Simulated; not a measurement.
# triplet InH2Cl: levels of theory compared

We compute a comparison of 6 runs (UHF/STO-3G, U-r2SCAN0/STO-3G, U-wB97M-V/STO-3G, UBLYP/STO-3G, UPBE0/STO-3G, UMP2/STO-3G) of triplet InH2Cl. 

The results are computed with an electronic-structure code.

56 further runs of the same task are left out: 2 that didn't finish, 54 set aside as unsound or not needed.

**1. The structure to begin with**

The species is InH2Cl (4 atoms), meant as a triplet with charge 0. SMILES of the parent species: `[H][In]([H])[Cl]`. The shape comes from GFN2-xTB, which is rough for such elements, and wasn't checked as a minimum. That shape belongs to the parent species and isn't relaxed for this state.

Bond lengths: In1–Cl4 2.278 Å, In1–H2 1.713 Å, In1–H3 1.713 Å. Angles: H2–In1–Cl4 120.3°, H3–In1–Cl4 120.3°, H2–In1–H3 119.4°.

**2. The energy at UHF/STO-3G (run 1)**

molecule.yaml reads:

```yaml
crystal:
  periodic: [false, false, false]
  atoms:
    - {symbol: In, position_ang: [0.070210, 0.117850, -0.000370]}
    - {symbol: H, position_ang: [1.783010, 0.101380, 0.011370]}
    - {symbol: H, position_ang: [-0.755080, 1.618480, -0.019870]}
    - {symbol: Cl, position_ang: [-1.098140, -1.837720, 0.008870]}
basis:
  gaussian:
    orbitals: STO-3G
magnetization:
  spin_polarized: true
  initial_magnetization: 2
hamiltonian:
  xc: hf
accuracy: high
```

Launch:

```
$ dft run molecule.yaml --threads 1 --pin off --max-ram 2610MiB --events-out events.jsonl --progress --plain --runs-dir runs
```

What it wrote:

```text
Warning: RAYON_NUM_THREADS=1 ignored (pool sized by the plan → 1); use --threads N
Functional definition: HF
  name "HF"
  exchange = exact_x
  correlation = 0
694 factors; integrals over basis functions are off by at most 4.2e-9 eV
mean field evaluation 1: about -167035.0660 eV, gradient 8.0e0 eV
mean field evaluation 2: about -167035.1090 eV, gradient 7.9e0 eV
mean field evaluation 4: about -167036.0866 eV, gradient 7.2e-1 eV
mean field evaluation 8: about -167036.1037 eV, gradient 1.3e-2 eV
mean field evaluation 16: about -167030.7428 eV, gradient 1.5e1 eV
mean field evaluation 32: about -167033.1198 eV, gradient 9.3e0 eV
mean field -167036.10367501 eV, -6138.4635889189 hartree, gradient 6.0e-8 eV, S^2 2.036587; 0 other end points of the search recorded, 0 dependent functions left out
reference -167036.10367501 eV, -6138.4635889189 hartree; 35, 33 occupied and 3, 5 virtual orbitals, 694 factors
Total energy: -167036.10367501 eV, -6138.4635889189 hartree
```

It took 1.3 s on 1 thread of Arm Neoverse V1, shared host; peak memory 0.13 GiB.

**3. A single-point energy at U-r2SCAN0/STO-3G (run 2)**

Edit molecule.yaml of step 2 so:

```diff
@@ -8,9 +8,6 @@
 basis:
-  gaussian:
-    orbitals: STO-3G
-magnetization:
-  spin_polarized: true
-  initial_magnetization: 2
-hamiltonian:
-  xc: hf
+  gaussian: {orbitals: STO-3G}
+total_charge: 0
+magnetization: {spin_polarized: true, initial_magnetization: 2}
+hamiltonian: {xc: {name: r2SCAN0}}
 accuracy: high
```

Launch:

```
$ dft run molecule.yaml --threads 1 --pin off --max-ram 2610MiB --events-out events.jsonl --progress --plain --runs-dir runs
```

What it wrote:

```text
Warning: RAYON_NUM_THREADS=1 ignored (pool sized by the plan → 1); use --threads N
Functional definition: r2SCAN0
  name "r2SCAN0"
  parameter a = 0.25
  parameter k0 = 0.174
  parameter k1 = 0.065
  parameter a1 = 4.9479
  exchange = (1 - a)*r2scan_x(k0 = k0, k1 = k1, a1 = a1) + a*exact_x
  correlation = r2scan_c
694 factors; integrals over basis functions are off by at most 4.2e-9 eV
mean field evaluation 1: about -167113.5171 eV, gradient 1.7e1 eV
mean field evaluation 2: about -167111.9699 eV, gradient 2.0e1 eV
mean field evaluation 4: about -167116.6755 eV, gradient 7.0e-1 eV
mean field evaluation 8: about -167116.6901 eV, gradient 3.6e-2 eV
mean field evaluation 16: about -167116.6901 eV, gradient 3.3e-5 eV
mean field -167116.69011143 eV, -6141.4250858339 hartree, gradient 7.6e-8 eV, S^2 2.003873; 4 other end points of the search recorded, 0 dependent functions left out
reference -167116.69011204 eV, -6141.4250858565 hartree; 35, 33 occupied and 3, 5 virtual orbitals, 694 factors
Total energy: -167116.69011204 eV, -6141.4250858565 hartree
```

Wall time 11 s (1 thread of Arm Neoverse V1, shared host); peak memory 0.29 GiB.

Runs 3 to 5 aren't shown in full; the table further down has their settings and results.

**4. The energy at UMP2/STO-3G (run 6)**

input.yaml reads:

```yaml
basis:
  gaussian:
    orbitals: STO-3G
crystal:
  periodic: [false, false, false]
  atoms:
    - symbol: In
      position_ang: [0.070210, 0.117850, -0.000370]
    - symbol: H
      position_ang: [1.783010, 0.101380, 0.011370]
    - symbol: H
      position_ang: [-0.755080, 1.618480, -0.019870]
    - symbol: Cl
      position_ang: [-1.098140, -1.837720, 0.008870]
magnetization:
  spin_polarized: true
  initial_magnetization: 2
correlation:
  method: mp2
  frozen_orbitals: {Cl: 5, H: 0, In: 18}
accuracy: high
```

Launch:

```
$ dft run input.yaml --threads 1 --pin off --max-ram 2610MiB --events-out events.jsonl --progress --plain --runs-dir runs
```

What it wrote:

```text
Warning: RAYON_NUM_THREADS=1 ignored (pool sized by the plan → 1); use --threads N
[... 4 set-up lines as earlier in the session ...]
694 factors; integrals over basis functions are off by at most 4.2e-9 eV
mean field evaluation 1: about -167035.0660 eV, gradient 8.0e0 eV
mean field evaluation 2: about -167035.1090 eV, gradient 7.9e0 eV
mean field evaluation 4: about -167036.0866 eV, gradient 7.2e-1 eV
mean field evaluation 8: about -167036.1037 eV, gradient 1.3e-2 eV
mean field evaluation 16: about -167035.9614 eV, gradient 9.3e-1 eV
mean field -167036.10367501 eV, -6138.4635889189 hartree, gradient 6.0e-8 eV, S^2 2.036587; 3 other end points of the search recorded, 0 dependent functions left out
23 core orbitals not correlated: weight in the atoms' cores, before any rotation towards them, 1.000 or more for the frozen orbitals, at most 0.000 for the correlated occupied ones
reference -167036.10367501 eV, -6138.4635889189 hartree; 12, 10 occupied and 3, 5 virtual orbitals, 694 factors
second order -0.92794436 eV of doubles, -0.00000000 eV of singles
Total energy: -167037.03161937 eV, -6138.4976902453 hartree
```

Run time: 1.4 s. Hardware: 1 thread of Arm Neoverse V1, shared host; peak memory 0.13 GiB.

**5. The series**

```
run             level  frozen core orbitals   energy (Eh)   ⟨S²⟩  wall time
  1        UHF/STO-3G                     –  -6138.463589  2.037      1.3 s
  2  U-r2SCAN0/STO-3G                     –  -6141.425086  2.004       11 s
  3  U-wB97M-V/STO-3G                     –  -6141.276108  2.003       49 s
  4      UBLYP/STO-3G                     –  -6140.954736  2.001      4.2 s
  5      UPBE0/STO-3G                     –  -6140.722347  2.002      4.5 s
  6       UMP2/STO-3G                    23  -6138.497690  2.037      1.4 s
```

**6. Outcome**

| quantity | value |
| --- | --- |
| run 6: total energy | -6138.49769 Eh |
| run 6: correlation energy (23 core orbitals frozen) | -34.1 mEh |
| run 6: ⟨S²⟩ of the reference determinant | 2.037 |

What this shows: Totals of different functionals can't be ranked against each other. In runs 1, 2, 3, 4, 5, 6 the basis is minimal, so the values are rough. In runs 1, 2, 3, 4, 5, 6 relativity is left out where basis or elements ask for it. All runs together took 72 s, the longest 49 s.
